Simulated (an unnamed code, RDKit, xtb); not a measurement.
# C4H11FNSi+: ranking a sample of isomers

Which of a sample of isomers of C4H11FNSi+ (charge +1) is the most stable in the gas at 298.15 K, and what are its properties? The sample is small against all isomers, and the most stable one of this formula need not be in it.

Plan: many cheap relaxations first (GFN2-xTB), then density-functional screening, relaxation at B3LYP-D3(BJ)/def2-SVP, vibrations (at GFN2-xTB) and a final energy. The numbers are computed, not measured.

### Step 1. Possible bonding patterns

Isomers were taken from a list of plausible structures; this is a sample, not all of them. That gives 6 candidates.

```
label                    SMILES     spin
 c208      FC[Si@@H]1CC[NH2+]C1  singlet
 c598      C=C(F)[SiH2]CC[NH3+]  singlet
 c644        F[SiH]1CC[NH2+]CC1  singlet
 c810    C[N@H+]1C[Si@@H](CF)C1  singlet
 c856  C[C@]1(F)C[NH2+][SiH2]C1  singlet
 c910      CC/[N+]([SiH3])=C/CF  singlet
```

Candidates are built by distance geometry, with a force field where one applies, in up to four conformers (letters a to d).

### Step 2. Search with GFN2-xTB

All 12 starts are relaxed the same way. One of them, c910a (taken from a list of plausible isomers, embedded by distance geometry and MMFF94), in full:

The input, start.xyz:

```xyz
18
c910a
C     -2.397146    -1.562327     1.990623
C     -2.526805    -0.775090     0.632184
C     -0.291378    -0.154394    -0.054933
C      0.890238     0.767225    -0.289714
F      0.478449     1.966272    -0.692959
N     -1.405167     0.197883     0.533016
Si    -1.741667     1.833797     1.101864
H     -2.465233    -0.892287     2.875654
H     -1.456479    -2.081210     2.026347
H     -3.219856    -2.325132     2.055079
H     -3.507089    -0.235130     0.574241
H     -2.527356    -1.488071    -0.202932
H     -2.891353     1.761058     2.019529
H     -0.522752     2.355225     1.802137
H     -2.117275     2.712643    -0.066155
H     -0.153120    -1.196836    -0.339487
H      1.475981     0.836672     0.685472
H      1.543279     0.305480    -1.049731
```

Launch:

```sh
$ xtb start.xyz --gfn 2 --opt --chrg 1
```

The log of the run, shortened:

```text
* xtb version 6.7.1
[...]
          :  # basis functions                  45          :
[...]
          :  # electrons                        42          :
[...]
          :  Hamiltonian                  GFN2-xTB          :
[...]
          :  net charge                          1          :
          :  unpaired electrons                  0          :
[...]
   *** convergence criteria satisfied after 12 iterations ***
[...]
   *** GEOMETRY OPTIMIZATION CONVERGED AFTER 23 ITERATIONS ***
[...]
   *** convergence criteria satisfied after 3 iterations ***
[...]
         ::                     SUMMARY                     ::
         :::::::::::::::::::::::::::::::::::::::::::::::::::::
         :: total energy             -23.154303982261 Eh    ::
         :: gradient norm              0.000467107358 Eh/a0 ::
         :: HOMO-LUMO gap              3.286201246432 eV    ::
         ::.................................................::
         :: SCC energy               -23.417311828075 Eh    ::
         :: -> isotropic ES            0.108635619025 Eh    ::
         :: -> anisotropic ES         -0.004544772248 Eh    ::
         :: -> anisotropic XC          0.003071016332 Eh    ::
         :: -> dispersion             -0.010973755890 Eh    ::
         :: repulsion energy           0.263007845814 Eh    ::
         :: add. restraining           0.000000000000 Eh    ::
         :: total charge               1.000000000000 e     ::
         :::::::::::::::::::::::::::::::::::::::::::::::::::::
[...]
        21        2.0000           -0.5931809             -16.1413 (HOMO)
        22                         -0.4724153             -12.8551 (LUMO)
[...]
     #   Z          covCN         q      C6AA      α(0)
     1   6 C        3.753    -0.127    23.000     6.839
     2   6 C        3.784    -0.017    20.892     6.511
     3   6 C        2.871     0.069    26.447     8.430
     4   6 C        3.611     0.086    19.639     6.399
     5   9 F        0.800    -0.194    11.174     3.949
     6   7 N        2.628    -0.092    23.043     7.129
     7  14 Si       3.625     0.520    97.278    18.925
     8   1 H        0.925     0.073     2.058     2.243
     9   1 H        0.925     0.066     2.130     2.282
    10   1 H        0.925     0.094     1.843     2.123
    11   1 H        0.924     0.089     1.892     2.151
    12   1 H        0.924     0.075     2.031     2.229
    13   1 H        0.919    -0.022     3.466     2.912
    14   1 H        0.921     0.001     3.042     2.728
[...]
     #   Z sym  total        # sym  WBO       # sym  WBO       # sym  WBO
 ---------------------------------------------------------------------------
     1   6 C    3.978 --     2 C    0.993     9 H    0.984     8 H    0.977
                            10 H    0.972
     2   6 C    3.944 --     1 C    0.993     6 N    0.991    12 H    0.966
                            11 H    0.958
     3   6 C    3.948 --     6 N    1.799     4 C    1.067    16 H    0.940
     4   6 C    3.899 --     3 C    1.067     5 F    0.950    17 H    0.918
                            18 H    0.918
     5   9 F    1.104 --     4 C    0.950
     6   7 N    3.601 --     3 C    1.799     2 C    0.991     7 Si   0.622
     7  14 Si   3.421 --    13 H    0.900    15 H    0.895    14 H    0.894
                             6 N    0.622
     8   1 H    0.995 --     1 C    0.977
     9   1 H    0.996 --     1 C    0.984
[...]
molecular dipole:
                 x           y           z       tot (Debye)
 q only:       -2.208       0.526       1.011
   full:       -1.989       0.213       0.735       5.418
molecular quadrupole (traceless):
[...]
          | TOTAL ENERGY              -23.154303982261 Eh   |
          | GRADIENT NORM               0.000467107358 Eh/α |
          | HOMO-LUMO GAP               3.286201246432 eV   |
           -------------------------------------------------
[...]
```

### Step 3. What the search left

12 of the 12 relaxations converged; 2 ended on a minimum already found. 10 distinct structures remain:

```
label  start              SMILES after     spin  energy (kcal/mol)
c644a  drawn        F[SiH]1CC[NH2+]CC1  singlet                0.0
c856a  drawn  C[C@]1(F)C[NH2+][SiH2]C1  singlet               11.9
c856b  drawn  C[C@]1(F)C[NH2+][SiH2]C1  singlet               15.9
c910a  drawn      CC/[N+]([SiH3])=C/CF  singlet               22.0
c208b  drawn      FC[Si@@H]1CC[NH2+]C1  singlet               43.4
c208a  drawn      FC[Si@@H]1CC[NH2+]C1  singlet               46.1
c810a  drawn    C[N@H+]1C[Si@@H](CF)C1  singlet               53.3
c598a  drawn      C=C(F)[SiH2]CC[NH3+]  singlet               64.9
c598b  drawn      C=C(F)[SiH2]CC[NH3+]  singlet               69.0
c598c  drawn      C=C(F)[SiH2]CC[NH3+]  singlet               71.5
```

### Step 4. Screening with a density functional

A choice of the minima (the low ones first, few conformers of a pattern, up to a cap) and the lowest that fell apart get a single point at r2SCAN-D4/def2-SVP on the tight-binding geometry, and one at HF/STO-3G for comparison. The lowest singlets are also tried as triplets at the same geometry (label ending in t). The first, c644a:

The input, input.yaml:

```yaml
crystal:
  periodic: [false, false, false]
  atoms:
    - {symbol: C, position_ang: [1.480558, -0.644445, 0.195901]}
    - {symbol: C, position_ang: [0.321814, -1.623705, 0.070411]}
    - {symbol: C, position_ang: [-0.474947, -0.649506, 2.302998]}
    - {symbol: C, position_ang: [-0.725082, 0.660705, 1.572041]}
    - {symbol: F, position_ang: [0.151695, 1.532330, -0.952514]}
    - {symbol: "N", position_ang: [-0.408586, -1.822911, 1.369732]}
    - {symbol: Si, position_ang: [0.774104, 1.117041, 0.466094]}
    - {symbol: H, position_ang: [1.687052, 2.127209, 0.939275]}
    - {symbol: H, position_ang: [2.042024, -0.681407, -0.735796]}
    - {symbol: H, position_ang: [2.169365, -0.964872, 0.974823]}
    - {symbol: H, position_ang: [-0.386411, -1.241587, -0.666713]}
    - {symbol: H, position_ang: [0.664821, -2.604291, -0.265893]}
    - {symbol: H, position_ang: [-1.365777, -2.113352, 1.144640]}
    - {symbol: H, position_ang: [0.031232, -2.595378, 1.879907]}
    - {symbol: H, position_ang: [-1.268585, -0.855599, 3.025060]}
    - {symbol: H, position_ang: [0.469500, -0.590659, 2.844557]}
    - {symbol: H, position_ang: [-0.907867, 1.424857, 2.324207]}
    - {symbol: H, position_ang: [-1.643231, 0.596755, 0.986486]}
basis:
  gaussian:
    orbitals: def2-SVP
total_charge: 1
hamiltonian:
  xc: r2scan
  dispersion: d4
scf:
  lower_state_search: off
```

Launch:

```sh
$ dft run input.yaml --threads 4 --pin off --max-ram 7830MiB --events-out events.jsonl --progress --plain --runs-dir runs
```

The log of the run, shortened:

```text
Warning: RAYON_NUM_THREADS=4 ignored (pool sized by the plan → 4); use --threads N
Functional definition: r2SCAN
  name "r2SCAN"
[...]
1786 factors; their error is unknown
[...]
mean field -16393.09572711 eV, -602.4351563318 hartree, gradient 8.0e-6 eV, S^2 0.000000; 0 other end points of the search recorded, 0 dependent functions left out
reference -16393.09573813 eV, -602.4351567368 hartree; 32, 32 occupied and 125, 125 virtual orbitals, 1786 factors
Total energy: -16393.20424912 eV, -602.4391444423 hartree
Checks for a lower state left out: stability, starts, cluster_reference, orbital_swaps, neighbouring_geometries, increment
```

It took 1.1 s on 4 threads of Intel Xeon 6975P-C (Granite Rapids), shared host; peak memory 0.25 GiB.

Relative energies in kcal/mol, each column from its lowest structure that stays in one piece:

```
 label                    SMILES     spin  GFN2-xTB  HF/STO-3G  r2SCAN-D4/def2-SVP
 c644a        F[SiH]1CC[NH2+]CC1  singlet       0.0        6.8                 0.0
 c856a  C[C@]1(F)C[NH2+][SiH2]C1  singlet      11.9        0.0                22.1
 c856b  C[C@]1(F)C[NH2+][SiH2]C1  singlet      15.9        3.4                28.4
 c910a      CC/[N+]([SiH3])=C/CF  singlet      22.0       48.4                55.9
c644at        F[SiH]1CC[NH2+]CC1  triplet         –          –               164.3
c856at  C[C@]1(F)C[NH2+][SiH2]C1  triplet         –          –               174.6
```

### Step 5. Relaxing the best candidates

3 candidates are relaxed at B3LYP-D3(BJ)/def2-SVP (chosen among the lowest in one piece, one conformer a pattern). The first, c644a:

input.yaml, as its differences from that of step 4:

```diff
@@ -1 +1,4 @@
+basis:
+  gaussian:
+    orbitals: def2-SVP
 crystal:
@@ -21,10 +24,9 @@
     - {symbol: H, position_ang: [-1.643231, 0.596755, 0.986486]}
-basis:
-  gaussian:
-    orbitals: def2-SVP
 total_charge: 1
 hamiltonian:
-  xc: r2scan
-  dispersion: d4
+  xc: {name: B3LYP}
+  dispersion: d3bj
 scf:
   lower_state_search: off
+relax:
+  f_tol: 0.006
```

Launch:

```sh
$ dft run input.yaml --threads 4 --pin off --max-ram 7830MiB --events-out events.jsonl --progress --plain --runs-dir runs
```

The log of the run, shortened:

```text
Warning: RAYON_NUM_THREADS=4 ignored (pool sized by the plan → 4); use --threads N
[...]
Functional definition: B3LYP
  name "B3LYP"
[...]
1739 factors; integrals over basis functions are off by at most 4.2e-4 eV
[...]
mean field -16399.01063602 eV, -602.6525252251 hartree, gradient 4.6e-6 eV, S^2 0.000000; 0 other end points of the search recorded, 0 dependent functions left out
[...]
reference -16399.01092062 eV, -602.6525356838 hartree; 32, 32 occupied and 125, 125 virtual orbitals, 1739 factors
relax step   1: F+E_penalty+E_count = -16399.84061317 eV  Δ(F+E_penalty+E_count) = +0.000e0 eV  max|allowed force component| = 1.437e0 eV/Å  Δτ_max = 0.0000 Å  (15 SCF iters, accepted)
[...]
relax step   7: F+E_penalty+E_count = -16399.95297436 eV  Δ(F+E_penalty+E_count) = -2.076e-4 eV  max|allowed force component| = 6.653e-3 eV/Å  Δτ_max = 0.0041 Å  (13 SCF iters, accepted)
[...]
Atom 9 at     2.218430    -0.918462     0.943725 Å, force     0.000199     0.000867     0.000404 eV/Å
Atom 10 at    -0.384997    -1.323989    -0.689374 Å, force     0.000133     0.000308     0.000214 eV/Å
Atom 11 at     0.695523    -2.653403    -0.226604 Å, force     0.000101    -0.001079     0.000803 eV/Å
Atom 12 at    -1.365495    -2.128512     1.137645 Å, force    -0.000275     0.000409    -0.000311 eV/Å
Atom 13 at    -0.000037    -2.606188     1.892843 Å, force    -0.000497     0.000717    -0.000777 eV/Å
Atom 14 at    -1.300446    -0.875171     3.027577 Å, force     0.001094     0.000559     0.000100 eV/Å
Atom 15 at     0.447677    -0.622648     2.879299 Å, force     0.000367    -0.000569    -0.000740 eV/Å
Atom 16 at    -0.869914     1.473218     2.344848 Å, force    -0.000529    -0.000415    -0.000825 eV/Å
Atom 17 at    -1.660666     0.662857     1.000238 Å, force     0.000313    -0.000608    -0.000462 eV/Å
Dipole moment:    -0.315078    -1.363553     0.805227 e Å
Checks for a lower state left out: stability, starts, cluster_reference, orbital_swaps, neighbouring_geometries, increment
```

Wall time 14 s (4 threads of Intel Xeon 6975P-C (Granite Rapids), shared host); peak memory 0.47 GiB.

Energy change by step (eV): 0.0000, -0.0938, -0.1098, -0.1118, -0.1121, -0.1122, -0.1124, -0.1124.

After the run. Some bond lengths: C1–C2 1.525 Å, C3–C4 1.524 Å, C2–N6 1.534 Å, C3–N6 1.526 Å, C1–Si7 1.892 Å, C4–Si7 1.899 Å, F5–Si7 1.623 Å, Si7–H8 1.477 Å, C1–H9 1.102 Å, C1–H10 1.103 Å, C2–H11 1.099 Å, C2–H12 1.099 Å, N6–H13 1.028 Å, N6–H14 1.028 Å, C3–H15 1.100 Å, C3–H16 1.099 Å. Some angles: C1–C2–N6 112.7°, C2–C1–Si7 108.8°, C3–C4–Si7 110.6°, C4–C3–N6 112.7°, C2–N6–C3 118.0°, C1–Si7–C4 101.8°, C1–Si7–F5 106.9°, C4–Si7–F5 107.7°, C1–C2–H11 110.8°, C1–C2–H12 113.6°.

### Step 6. The relaxed candidates

```
label     spin  r2SCAN-D4/def2-SVP (kcal/mol)  B3LYP-D3(BJ)/def2-SVP, relaxed (kcal/mol)  time
c644a  singlet                            0.0                                        0.0  14 s
c856a  singlet                           22.1                                       23.1  17 s
c910a  singlet                           55.9                                       51.5  13 s
```

c644a: Some bond lengths: C1–C2 1.525 Å, C3–C4 1.524 Å, C2–N6 1.534 Å, C3–N6 1.526 Å, C1–Si7 1.892 Å, C4–Si7 1.899 Å, F5–Si7 1.623 Å, Si7–H8 1.477 Å, C1–H9 1.102 Å, C1–H10 1.103 Å, C2–H11 1.099 Å, C2–H12 1.099 Å, N6–H13 1.028 Å, N6–H14 1.028 Å, C3–H15 1.100 Å, C3–H16 1.099 Å. Some angles: C1–C2–N6 112.7°, C2–C1–Si7 108.8°, C3–C4–Si7 110.6°, C4–C3–N6 112.7°, C2–N6–C3 118.0°, C1–Si7–C4 101.8°, C1–Si7–F5 106.9°, C4–Si7–F5 107.7°, C1–C2–H11 110.8°, C1–C2–H12 113.6°.

c856a: Some bond lengths: C1–C2 1.512 Å, C2–C3 1.532 Å, C2–C4 1.540 Å, C2–F5 1.411 Å, C3–N6 1.510 Å, C4–Si7 1.880 Å, N6–Si7 1.932 Å, C1–H8 1.100 Å, C1–H9 1.099 Å, C1–H10 1.100 Å, C3–H11 1.099 Å, C3–H12 1.098 Å, N6–H13 1.026 Å, N6–H14 1.028 Å, Si7–H15 1.478 Å, Si7–H16 1.476 Å. Some angles: C1–C2–C3 113.9°, C1–C2–C4 115.4°, C1–C2–F5 109.1°, C3–C2–C4 108.0°, C3–C2–F5 103.8°, C4–C2–F5 105.7°, C2–C3–N6 105.4°, C2–C4–Si7 104.3°, C3–N6–Si7 106.1°, C4–Si7–N6 92.1°.

c910a: Some bond lengths: C1–C2 1.523 Å, C3–C4 1.486 Å, C4–F5 1.366 Å, C2–N6 1.496 Å, C3–N6 1.284 Å, N6–Si7 1.905 Å, C1–H8 1.101 Å, C1–H9 1.100 Å, C1–H10 1.100 Å, C2–H11 1.100 Å, C2–H12 1.100 Å, Si7–H13 1.477 Å, Si7–H14 1.475 Å, Si7–H15 1.474 Å, C3–H16 1.100 Å, C4–H17 1.107 Å. Some angles: C1–C2–N6 111.4°, C3–C4–F5 112.1°, C4–C3–N6 126.3°, C2–N6–C3 118.5°, C2–N6–Si7 115.0°, C3–N6–Si7 126.5°, C1–C2–H11 111.4°, C1–C2–H12 111.4°, N6–C2–H11 107.0°, N6–C2–H12 107.8°.

### Step 7. Vibrations and thermal terms

The lowest few in one piece go on as finalists. In this search the thermal terms come from GFN2-xTB at its own nearest minimum. The first, c644a:

The input, start.xyz:

```xyz
18
c644a
C      1.489156    -0.631581     0.167174
C      0.356831    -1.646245     0.055243
C     -0.497211    -0.629209     2.317581
C     -0.725117     0.688029     1.585794
F      0.143802     1.579421    -0.977149
N     -0.412014    -1.823105     1.370355
Si     0.742989     1.084749     0.448205
H      1.689563     2.083788     0.983393
H      2.043607    -0.642363    -0.785579
H      2.218430    -0.918462     0.943725
H     -0.384997    -1.323989    -0.689374
H      0.695523    -2.653403    -0.226604
H     -1.365495    -2.128512     1.137645
H     -0.000037    -2.606188     1.892843
H     -1.300446    -0.875171     3.027577
H      0.447677    -0.622648     2.879299
H     -0.869914     1.473218     2.344848
H     -1.660666     0.662857     1.000238
```

Launch:

```sh
$ xtb start.xyz --gfn 2 --ohess tight --chrg 1
```

The log of the run, shortened:

```text
* xtb version 6.7.1
[...]
          :  # basis functions                  45          :
[...]
          :  # electrons                        42          :
[...]
          :  Hamiltonian                  GFN2-xTB          :
[...]
          :  net charge                          1          :
          :  unpaired electrons                  0          :
[...]
   *** convergence criteria satisfied after 12 iterations ***
[...]
   *** GEOMETRY OPTIMIZATION CONVERGED AFTER 11 ITERATIONS ***
[...]
   *** convergence criteria satisfied after 3 iterations ***
[...]
         ::                     SUMMARY                     ::
         :::::::::::::::::::::::::::::::::::::::::::::::::::::
         :: total energy             -23.189360772030 Eh    ::
         :: gradient norm              0.000122891211 Eh/a0 ::
         :: HOMO-LUMO gap              6.138568390005 eV    ::
         ::.................................................::
         :: SCC energy               -23.445113280364 Eh    ::
         :: -> isotropic ES            0.120231865891 Eh    ::
         :: -> anisotropic ES         -0.005860878602 Eh    ::
         :: -> anisotropic XC          0.010322650824 Eh    ::
         :: -> dispersion             -0.011426509957 Eh    ::
         :: repulsion energy           0.255752508334 Eh    ::
         :: add. restraining           0.000000000000 Eh    ::
         :: total charge               1.000000000000 e     ::
         :::::::::::::::::::::::::::::::::::::::::::::::::::::
[...]
        21        2.0000           -0.5535104             -15.0618 (HOMO)
        22                         -0.3279217              -8.9232 (LUMO)
[...]
molecular dipole:
                 x           y           z       tot (Debye)
 q only:        0.000      -2.208       2.697
   full:       -0.166      -2.706       2.929      10.143
molecular quadrupole (traceless):
[...]
          | TOTAL ENERGY              -23.189360772036 Eh   |
          | TOTAL ENTHALPY            -23.028790418767 Eh   |
          | TOTAL FREE ENERGY         -23.070339439904 Eh   |
          | GRADIENT NORM               0.000122870264 Eh/α |
[...]
```

### Step 8. Zero-point energy and free-energy terms

As xtb prints them, at 298.15 K, with its own treatment of low modes:

```
label                    SMILES     spin  lowest mode (cm⁻¹)  zero-point (kcal/mol)  G − E (kcal/mol)
c644a        F[SiH]1CC[NH2+]CC1  singlet                  50                   95.1              74.7
c856a  C[C@]1(F)C[NH2+][SiH2]C1  singlet                  68                   91.8              71.5
c910a      CC/[N+]([SiH3])=C/CF  singlet                  59                   88.8              67.5
```

### Step 9. Last filter: a higher level

Single points at CCSD(T)/def2-SVP + MP2/def2-TZVPP - MP2/def2-SVP on the refined geometries decide the order.

c644a, CCSD(T)/def2-SVP:

The input, input.yaml:

```yaml
crystal:
  periodic: [false, false, false]
  atoms:
    - symbol: C
      position_ang: [1.489156, -0.631581, 0.167174]
    - symbol: C
      position_ang: [0.356831, -1.646245, 0.055243]
    - symbol: C
      position_ang: [-0.497211, -0.629209, 2.317581]
    - symbol: C
      position_ang: [-0.725117, 0.688029, 1.585794]
    - symbol: F
      position_ang: [0.143802, 1.579421, -0.977149]
    - symbol: "N"
      position_ang: [-0.412014, -1.823105, 1.370355]
    - symbol: Si
      position_ang: [0.742989, 1.084749, 0.448205]
    - symbol: H
      position_ang: [1.689563, 2.083788, 0.983393]
    - symbol: H
      position_ang: [2.043607, -0.642363, -0.785579]
    - symbol: H
      position_ang: [2.218430, -0.918462, 0.943725]
    - symbol: H
      position_ang: [-0.384997, -1.323989, -0.689374]
    - symbol: H
      position_ang: [0.695523, -2.653403, -0.226604]
    - symbol: H
      position_ang: [-1.365495, -2.128512, 1.137645]
    - symbol: H
      position_ang: [-0.000037, -2.606188, 1.892843]
    - symbol: H
      position_ang: [-1.300446, -0.875171, 3.027577]
    - symbol: H
      position_ang: [0.447677, -0.622648, 2.879299]
    - symbol: H
      position_ang: [-0.869914, 1.473218, 2.344848]
    - symbol: H
      position_ang: [-1.660666, 0.662857, 1.000238]
basis:
  gaussian:
    orbitals: def2-SVP
total_charge: 1
correlation:
  method: ccsd_t
  frozen_orbitals: {Si: 5, F: 1, H: 0, "N": 1, C: 1}
```

Launch:

```sh
$ dft run input.yaml --threads 4 --pin off --max-ram 7830MiB --events-out events.jsonl --progress --plain --runs-dir runs
```

The log of the run, shortened:

```text
Warning: RAYON_NUM_THREADS=4 ignored (pool sized by the plan → 4); use --threads N
Functional definition: HF
  name "HF"
[...]
1593 factors; integrals over basis functions are off by at most 1.4e-3 eV
[...]
mean field -16332.92166367 eV, -600.2238002880 hartree, gradient 2.0e-6 eV, S^2 0.000000; 0 other end points of the search recorded, 0 dependent functions left out
11 core orbitals not correlated: weight in the atoms' cores, before any rotation towards them, 1.000 or more for the frozen orbitals, at most 0.000 for the correlated occupied ones
reference -16332.92166367 eV, -600.2238002880 hartree; 21, 21 occupied and 125, 125 virtual orbitals, 1593 factors
second order -27.43929933 eV of doubles, -0.00000000 eV of singles
cycle   1  -28.59414021 eV  change    -1.2e0 eV  update   1.1e-1
[...]
cycle   8  -29.42623221 eV  change    4.1e-5 eV  update   2.7e-5
perturbative correction -0.82092593 eV, -0.0301684716 hartree
Total energy: -16363.16882181 eV, -601.3353628473 hartree
```

It took 11 s on 4 threads of Intel Xeon 6975P-C (Granite Rapids), shared host; peak memory 1.8 GiB.

(Continued in part 2 of 2.)
